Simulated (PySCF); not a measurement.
# CH4BFO2 (SMILES COB(O)F) at 6 levels

Aim: a comparison of 6 runs (HF/6-31G**, HF/6-31+G*, HF/def2-TZVP, B3LYP/6-31G*, PBE0/def2-SVP) of CH4BFO2. The job is set up through a Python script.

Program for the calculation: PySCF 2.14.0.

### Step 1. Starting point

CH4BFO2 has 9 atoms, charge 0, and is taken as a singlet. As SMILES, `COB(O)F`. The shape is that of a PBE0-D4/def2-TZVP optimisation. This is one conformer, not always the lowest.

Bond lengths: C1–O2 1.414 Å, O2–B3 1.344 Å, B3–O4 1.361 Å, B3–F5 1.336 Å, C1–H6 1.092 Å, C1–H7 1.091 Å, C1–H8 1.092 Å, O4–H9 0.959 Å. Some angles: C1–O2–B3 122.2°, O2–B3–O4 122.7°, O2–B3–F5 117.4°, O4–B3–F5 119.9°, O2–C1–H6 108.8°, O2–C1–H7 111.8°, O2–C1–H8 108.7°, B3–O4–H9 112.6°, H6–C1–H7 109.3°, H6–C1–H8 108.7°.

### Step 2. Energy and gradient at HF/6-31G(d,p) (spherical functions) (run 1)

The input, input.py:

```python
from pyscf import gto, scf

mol = gto.M(
    atom='''
C     -1.226999     0.928422    -2.052054
O     -0.920297     1.303155     0.575611
B      0.605468    -0.160816     1.983268
O      1.966071    -2.105722     0.991539
F      0.758725     0.354702     4.450872
H     -3.215369     0.538950    -2.440392
H     -0.076912    -0.638161    -2.742371
H     -0.686160     2.658845    -3.036034
H      2.962524    -2.967059     2.237436
''',
    max_memory=1860,
    basis='6-31g**',
    verbose=3,
    unit='bohr',
)

hf = scf.RHF(mol)
hf.conv_tol = 1e-10
hf.kernel()
if not hf.converged:
    hf = hf.newton().run(hf.mo_coeff, hf.mo_occ)

e_final = hf.e_tot
print('Final energy', e_final)
grad = hf.nuc_grad_method().kernel()
dip = hf.dip_moment()
pop, q = hf.mulliken_pop()
```

On the command line:

```
$ OMP_NUM_THREADS=1 python input.py
```

Standard output:

```text
converged SCF energy = -314.219024174677
Final energy -314.2190241746773
--------------- RHF gradients ---------------
         x                y                z
0 C     0.0006922439    -0.0001263948     0.0023289970
1 O    -0.0055027350     0.0072447326     0.0018787511
2 B     0.0016082666    -0.0019093757     0.0002090953
3 O    -0.0059466984     0.0017112489    -0.0194626308
4 F    -0.0007933974     0.0035269702     0.0089742748
5 H    -0.0060227289    -0.0012020259    -0.0014486297
6 H     0.0041723237    -0.0057087246    -0.0025309781
7 H     0.0015796560     0.0051407247    -0.0032262906
8 H     0.0102130695    -0.0086771555     0.0132774110
----------------------------------------------
Dipole moment(X, Y, Z, Debye):  0.75836, -1.26698, -1.20077
 ** Mulliken pop  **
pop of  0 C 1s            1.99734
pop of  0 C 2s            0.64483
pop of  0 C 3s            0.54303
pop of  0 C 2px           0.72026
pop of  0 C 2py           0.72328
pop of  0 C 2pz           0.52095
pop of  0 C 3px           0.34234
pop of  0 C 3py           0.34139
pop of  0 C 3pz           0.11288
pop of  0 C 3dxy          0.00758
pop of  0 C 3dyz          0.01639
pop of  0 C 3dz^2         0.02406
pop of  0 C 3dxz          0.01170
pop of  0 C 3dx2-y2       0.00941
pop of  1 O 1s            1.99774
pop of  1 O 2s            0.87561
pop of  1 O 3s            0.93291
pop of  1 O 2px           1.03621
pop of  1 O 2py           1.04827
pop of  1 O 2pz           0.85311
pop of  1 O 3px           0.67399
pop of  1 O 3py           0.68168
pop of  1 O 3pz           0.49341
pop of  1 O 3dxy          0.00321
pop of  1 O 3dyz          0.00548
pop of  1 O 3dz^2         0.00767
pop of  1 O 3dxz          0.00303
pop of  1 O 3dx2-y2       0.00391
pop of  2 B 1s            1.99739
pop of  2 B 2s            0.45693
pop of  2 B 3s            0.01562
pop of  2 B 2px           0.36434
pop of  2 B 2py           0.41993
pop of  2 B 2pz           0.46300
pop of  2 B 3px           0.07190
pop of  2 B 3py           0.05304
pop of  2 B 3pz          -0.01899
pop of  2 B 3dxy          0.03086
pop of  2 B 3dyz          0.05246
pop of  2 B 3dz^2         0.05505
pop of  2 B 3dxz          0.04365
pop of  2 B 3dx2-y2       0.03309
pop of  3 O 1s            1.99763
pop of  3 O 2s            0.88357
pop of  3 O 3s            0.90213
pop of  3 O 2px           0.97197
pop of  3 O 2py           0.96257
pop of  3 O 2pz           0.99079
pop of  3 O 3px           0.65332
pop of  3 O 3py           0.60656
pop of  3 O 3pz           0.65959
pop of  3 O 3dxy          0.00134
pop of  3 O 3dyz          0.00586
pop of  3 O 3dz^2         0.00341
pop of  3 O 3dxz          0.00612
pop of  3 O 3dx2-y2       0.00162
pop of  4 F 1s            1.99784
pop of  4 F 2s            0.92464
pop of  4 F 3s            1.01760
pop of  4 F 2px           1.14331
pop of  4 F 2py           1.14537
pop of  4 F 2pz           1.02651
pop of  4 F 3px           0.76395
pop of  4 F 3py           0.75645
pop of  4 F 3pz           0.63065
pop of  4 F 3dxy          0.00022
pop of  4 F 3dyz          0.00328
pop of  4 F 3dz^2         0.00590
pop of  4 F 3dxz          0.00298
pop of  4 F 3dx2-y2       0.00021
pop of  5 H 1s            0.53935
pop of  5 H 2s            0.32847
pop of  5 H 2px           0.00896
pop of  5 H 2py           0.00221
pop of  5 H 2pz           0.00115
pop of  6 H 1s            0.53478
pop of  6 H 2s            0.31891
pop of  6 H 2px           0.00440
pop of  6 H 2py           0.00658
pop of  6 H 2pz           0.00206
pop of  7 H 1s            0.53939
pop of  7 H 2s            0.32819
pop of  7 H 2px           0.00241
pop of  7 H 2py           0.00717
pop of  7 H 2pz           0.00273
pop of  8 H 1s            0.47744
pop of  8 H 2s            0.11605
pop of  8 H 2px           0.01474
pop of  8 H 2py           0.01327
pop of  8 H 2pz           0.01638
 ** Mulliken atomic charges  **
charge of    0C =     -0.01545
charge of    1O =     -0.61623
charge of    2B =      0.96172
charge of    3O =     -0.64647
charge of    4F =     -0.41891
charge of    5H =      0.11986
charge of    6H =      0.13327
charge of    7H =      0.12010
charge of    8H =      0.36213
```

Run time: 6.9 s. Hardware: 1 thread of Intel Xeon Platinum 8488C (Sapphire Rapids), shared host; peak memory 0.18 GiB.

### Step 3. Energy and gradient at HF/6-31+G(d) (spherical functions) (run 2)

The input, input.py:

```python
# COB(O)F
from pyscf import gto

mol = gto.M(
    atom='''
C     -0.649300     0.491300    -1.085900
O     -0.487000     0.689600     0.304600
B      0.320400    -0.085100     1.049500
O      1.040400    -1.114300     0.524700
F      0.401500     0.187700     2.355300
H     -1.701500     0.285200    -1.291400
H     -0.040700    -0.337700    -1.451200
H     -0.363100     1.407000    -1.606600
H      1.567700    -1.570100     1.184000
''',
    basis='6-31+g*',
    max_memory=1860,
    verbose=4,
)

myscf = mol.RHF()
myscf.conv_tol = 1e-10
myscf.kernel()
if not myscf.converged:
    myscf = myscf.newton().run(myscf.mo_coeff, myscf.mo_occ)

e_tot = myscf.e_tot
print('E = %.10f Eh' % e_tot)
grad = myscf.nuc_grad_method().kernel()
myscf.analyze()
```

On the command line:

```
$ OMP_NUM_THREADS=1 python input.py
```

Standard output:

```text
PySCF version 2.14.0

[... 83 lines left out ...]
Two-electron Coulomb Energy =          328.076007334759083
[... 10 lines left out ...]
MO #8   energy= -1.37482145070684  occ= 2
[... 8 lines left out ...]
MO #17  energy= -0.581057041545341 occ= 2
[... 8 lines left out ...]
MO #26  energy= 0.127065128747034  occ= 0
[... 8 lines left out ...]
MO #35  energy= 0.336653220826264  occ= 0
[... 8 lines left out ...]
MO #44  energy= 0.455934049692891  occ= 0
[... 8 lines left out ...]
MO #53  energy= 0.923372594908818  occ= 0
[... 8 lines left out ...]
MO #62  energy= 1.43305254343568   occ= 0
[... 8 lines left out ...]
MO #71  energy= 1.8272364625251    occ= 0
[... 8 lines left out ...]
MO #80  energy= 2.11476229981184   occ= 0
[... 8 lines left out ...]
MO #89  energy= 2.63103934952361   occ= 0
[... 8 lines left out ...]
MO #98  energy= 3.69032261667925   occ= 0
[... 71 lines left out ...]
pop of  3 O 3dz^2         0.00266
pop of  3 O 3dxz          0.00387
pop of  3 O 3dx2-y2       0.00061
pop of  4 F 1s            2.00000
pop of  4 F 2s            1.77656
pop of  4 F 3s            0.00224
pop of  4 F 4s            0.00104
pop of  4 F 2px           1.91497
pop of  4 F 2py           1.91494
pop of  4 F 2pz           1.74819
pop of  4 F 3px           0.00307
pop of  4 F 3py           0.00328
pop of  4 F 3pz           0.00045
pop of  4 F 4px           0.00341
pop of  4 F 4py           0.00320
pop of  4 F 4pz           0.00204
pop of  4 F 3dxy          0.00015
pop of  4 F 3dyz          0.00246
pop of  4 F 3dz^2         0.00602
pop of  4 F 3dxz          0.00200
pop of  4 F 3dx2-y2       0.00016
pop of  5 H 1s            0.89399
pop of  5 H 2s            0.00872
pop of  6 H 1s            0.89196
pop of  6 H 2s            0.00862
pop of  7 H 1s            0.89368
pop of  7 H 2s            0.00873
pop of  8 H 1s            0.62304
pop of  8 H 2s            0.01748
 ** Mulliken atomic charges  **
charge of    0C =     -0.01904
charge of    1O =     -0.46732
charge of    2B =      0.80323
charge of    3O =     -0.58646
charge of    4F =     -0.38419
charge of    5H =      0.09730
charge of    6H =      0.09942
charge of    7H =      0.09759
charge of    8H =      0.35947
Dipole moment(X, Y, Z, Debye):  0.73040, -1.25886, -1.29262
```

Run time: 9.3 s. Hardware: 1 thread of Intel Xeon Platinum 8488C (Sapphire Rapids), shared host; peak memory 0.21 GiB.

Runs 3 to 4 aren't shown in full; the table further down has their settings and results.

### Step 4. Energy and gradient at B3LYP/6-31G(d) (Cartesian functions) (run 5)

The input, calc.py:

```python
# COB(O)F
import pyscf.grad
from pyscf import gto, dft

molecule = gto.M(
    atom='''
C       -0.649300       0.491300      -1.085900
O       -0.487000       0.689600       0.304600
B        0.320400      -0.085100       1.049500
O        1.040400      -1.114300       0.524700
F        0.401500       0.187700       2.355300
H       -1.701500       0.285200      -1.291400
H       -0.040700      -0.337700      -1.451200
H       -0.363100       1.407000      -1.606600
H        1.567700      -1.570100       1.184000
''',
    cart=True,
    max_memory=1860,
    spin=0,
    verbose=3,
    basis='6-31g*',
)

myscf = dft.RKS(molecule, xc='b3lyp')
myscf.grids.level = 5
myscf.conv_tol = 1e-10
myscf.kernel()
if not myscf.converged:
    myscf = myscf.newton().run(myscf.mo_coeff, myscf.mo_occ)

etot = myscf.e_tot
print('E(%s) = %.9f' % ('B3LYP', etot))
grad = myscf.Gradients().kernel()
dip = myscf.dip_moment()
pop, q = myscf.mulliken_pop()
```

On the command line:

```
$ OMP_NUM_THREADS=1 python calc.py
```

Standard output:

```text
converged SCF energy = -315.806331188545
E(B3LYP) = -315.806331189
--------------- RKS gradients ---------------
         x                y                z
0 C     0.0000176952     0.0010029997     0.0034518213
1 O     0.0022861567    -0.0035373887    -0.0025766764
2 B    -0.0006160031     0.0001377679    -0.0021424537
3 O     0.0012742606     0.0009199119     0.0086764969
4 F    -0.0004450975    -0.0009308090    -0.0051718298
5 H     0.0022494283     0.0003517673     0.0008620552
6 H    -0.0007660568     0.0012215046     0.0010914033
7 H    -0.0004249904    -0.0019169572     0.0015014461
8 H    -0.0035810602     0.0027479817    -0.0056887797
----------------------------------------------
Dipole moment(X, Y, Z, Debye):  0.70145, -1.14848, -1.02702
 ** Mulliken pop  **
pop of  0  C 1s           1.99176
pop of  0  C 2s           0.68704
pop of  0  C 3s           0.57616
pop of  0  C 2px          0.75611
pop of  0  C 2py          0.75890
pop of  0  C 2pz          0.56555
pop of  0  C 3px          0.34086
pop of  0  C 3py          0.34145
pop of  0  C 3pz          0.15064
pop of  0  C 3dxx         0.00730
pop of  0  C 3dxy         0.00625
pop of  0  C 3dxz         0.01161
pop of  0  C 3dyy         0.00515
pop of  0  C 3dyz         0.01599
pop of  0  C 3dzz         0.00789
pop of  1  O 1s           1.99208
pop of  1  O 2s           0.88990
pop of  1  O 3s           0.89787
pop of  1  O 2px          1.04485
pop of  1  O 2py          1.05793
pop of  1  O 2pz          0.86832
pop of  1  O 3px          0.61240
pop of  1  O 3py          0.62166
pop of  1  O 3pz          0.39121
pop of  1  O 3dxx        -0.00349
pop of  1  O 3dxy         0.00295
pop of  1  O 3dxz         0.00353
pop of  1  O 3dyy        -0.00566
pop of  1  O 3dyz         0.00529
pop of  1  O 3dzz         0.01460
pop of  2  B 1s           1.99213
pop of  2  B 2s           0.50342
pop of  2  B 3s           0.08338
pop of  2  B 2px          0.43023
pop of  2  B 2py          0.47600
pop of  2  B 2pz          0.51085
pop of  2  B 3px          0.13407
pop of  2  B 3py          0.11780
pop of  2  B 3pz          0.03767
pop of  2  B 3dxx         0.00263
pop of  2  B 3dxy         0.02655
pop of  2  B 3dxz         0.04049
pop of  2  B 3dyy         0.01579
pop of  2  B 3dyz         0.04894
pop of  2  B 3dzz         0.03260
pop of  3  O 1s           1.99221
pop of  3  O 2s           0.89664
pop of  3  O 3s           0.89382
pop of  3  O 2px          0.98472
pop of  3  O 2py          0.97731
pop of  3  O 2pz          1.00712
pop of  3  O 3px          0.61090
pop of  3  O 3py          0.56779
pop of  3  O 3pz          0.61643
pop of  3  O 3dxx         0.00438
pop of  3  O 3dxy         0.00193
pop of  3  O 3dxz         0.00734
pop of  3  O 3dyy         0.00575
pop of  3  O 3dyz         0.00677
pop of  3  O 3dzz         0.00472
pop of  4  F 1s           1.99287
pop of  4  F 2s           0.95507
pop of  4  F 3s           0.88549
pop of  4  F 2px          1.14712
pop of  4  F 2py          1.15019
pop of  4  F 2pz          1.04015
pop of  4  F 3px          0.71930
pop of  4  F 3py          0.71134
pop of  4  F 3pz          0.57729
pop of  4  F 3dxx         0.01547
pop of  4  F 3dxy         0.00026
pop of  4  F 3dxz         0.00304
pop of  4  F 3dyy         0.01629
pop of  4  F 3dyz         0.00318
pop of  4  F 3dzz         0.03439
pop of  5  H 1s           0.53415
pop of  5  H 2s           0.30981
pop of  6  H 1s           0.53025
pop of  6  H 2s           0.30111
pop of  7  H 1s           0.53419
pop of  7  H 2s           0.30961
pop of  8  H 1s           0.47361
pop of  8  H 2s           0.10934
 ** Mulliken atomic charges  **
charge of    0C =     -0.22266
charge of    1O =     -0.39345
charge of    2B =      0.54745
charge of    3O =     -0.57780
charge of    4F =     -0.25147
charge of    5H =      0.15604
charge of    6H =      0.16864
charge of    7H =      0.15620
charge of    8H =      0.41705
```

Wall time 25 s (1 thread of Intel Xeon Platinum 8488C (Sapphire Rapids), shared host); peak memory 0.81 GiB.

### Step 5. Energy and forces at PBE0/def2-SVP (run 6)

The input, mol.xyz:

```xyz
9

C     -0.649300     0.491300    -1.085900
O     -0.487000     0.689600     0.304600
B      0.320400    -0.085100     1.049500
O      1.040400    -1.114300     0.524700
F      0.401500     0.187700     2.355300
H     -1.701500     0.285200    -1.291400
H     -0.040700    -0.337700    -1.451200
H     -0.363100     1.407000    -1.606600
H      1.567700    -1.570100     1.184000
```

The input, run.py:

```python
from pyscf import gto, dft

mol = gto.M(
    atom='mol.xyz',
    max_memory=1860,
    spin=0,
    verbose=4,
    basis='def2-svp',
    charge=0,
)

ks = dft.RKS(mol, xc='pbe0')
ks.grids.level = 5
ks.conv_tol = 1e-10
ks.kernel()
if not ks.converged:
    ks = ks.newton().run(ks.mo_coeff, ks.mo_occ)

etot = ks.e_tot
print(f'total energy: {etot:.8f} hartree')
grad = ks.nuc_grad_method().kernel()
dip = ks.dip_moment()
pop, q = ks.mulliken_pop()
```

On the command line:

```
$ OMP_NUM_THREADS=1 python run.py
```

Standard output:

```text
PySCF version 2.14.0

[... 78 lines left out ...]
converged SCF energy = -315.238794468825
total energy: -315.23879447 hartree
[... 12 lines left out ...]
Dipole moment(X, Y, Z, Debye):  0.71467, -1.21804, -1.21212
[... 61 lines left out ...]
pop of  4 F 2py           1.15958
pop of  4 F 2pz           1.04861
pop of  4 F 3px           0.70896
pop of  4 F 3py           0.70165
pop of  4 F 3pz           0.52288
pop of  4 F 3dxy          0.00010
pop of  4 F 3dyz          0.00160
pop of  4 F 3dz^2         0.00302
pop of  4 F 3dxz          0.00138
pop of  4 F 3dx2-y2       0.00009
pop of  5 H 1s            0.74944
pop of  5 H 2s            0.17922
pop of  5 H 2px           0.01461
pop of  5 H 2py           0.00580
pop of  5 H 2pz           0.00256
pop of  6 H 1s            0.74342
pop of  6 H 2s            0.18191
pop of  6 H 2px           0.00871
pop of  6 H 2py           0.01166
pop of  6 H 2pz           0.00407
pop of  7 H 1s            0.74949
pop of  7 H 2s            0.17913
pop of  7 H 2px           0.00604
pop of  7 H 2py           0.01223
pop of  7 H 2pz           0.00469
pop of  8 H 1s            0.68232
pop of  8 H 2s            0.04999
pop of  8 H 2px           0.02435
pop of  8 H 2py           0.02295
pop of  8 H 2pz           0.02643
 ** Mulliken atomic charges  **
charge of    0C =      0.12444
charge of    1O =     -0.26396
charge of    2B =      0.14286
charge of    3O =     -0.18969
charge of    4F =     -0.15463
charge of    5H =      0.04837
charge of    6H =      0.05023
charge of    7H =      0.04841
charge of    8H =      0.19396
```

It took 22 s on 1 thread of Intel Xeon Platinum 8488C (Sapphire Rapids), shared host; peak memory 0.88 GiB.

### Step 6. Overview of the runs

```csv
run,level,integration grid,Cartesian functions,energy (Eh),dipole moment (D),HOMO energy (eV),LUMO energy (eV),wall time
1,HF/6-31G** (spherical functions),–,no,-314.219024,1.90,-12.65,5.97,6.9 s
2,HF/6-31+G* (spherical functions),–,no,-314.219663,1.95,-12.87,1.47,9.3 s
3,HF/def2-TZVP,–,no,-314.354178,1.87,-12.85,3.18,50 s
4,B3LYP/6-31G* (spherical functions),5,no,-315.801771,1.69,-8.14,1.91,22 s
5,B3LYP/6-31G* (Cartesian functions),5,yes,-315.806331,1.69,-8.14,1.86,25 s
6,PBE0/def2-SVP,5,no,-315.238794,1.86,-8.62,1.59,22 s
```

### Step 7. What came out

| quantity | value |
| --- | --- |
| run 6: total energy | -315.23879 Eh |
| run 6: dipole moment | 1.86 D |
| run 6: HOMO energy | -8.62 eV |
| run 6: LUMO energy | 1.59 eV |
| run 6: HOMO–LUMO gap | 10.21 eV |
| run 6: largest force on an atom | 0.620 eV/Å |

**Reading.** The dipole moment (its size) runs from 1.69 D (B3LYP/6-31G*) to 1.95 D (HF/6-31+G*). The two ends differ in method and basis. The HOMO–LUMO gap runs from 10.00 eV (B3LYP/6-31G*) to 18.62 eV (HF/6-31G**). Totals of different functionals can't be ranked against each other. All runs together took 2.3 min, the longest 50 s.
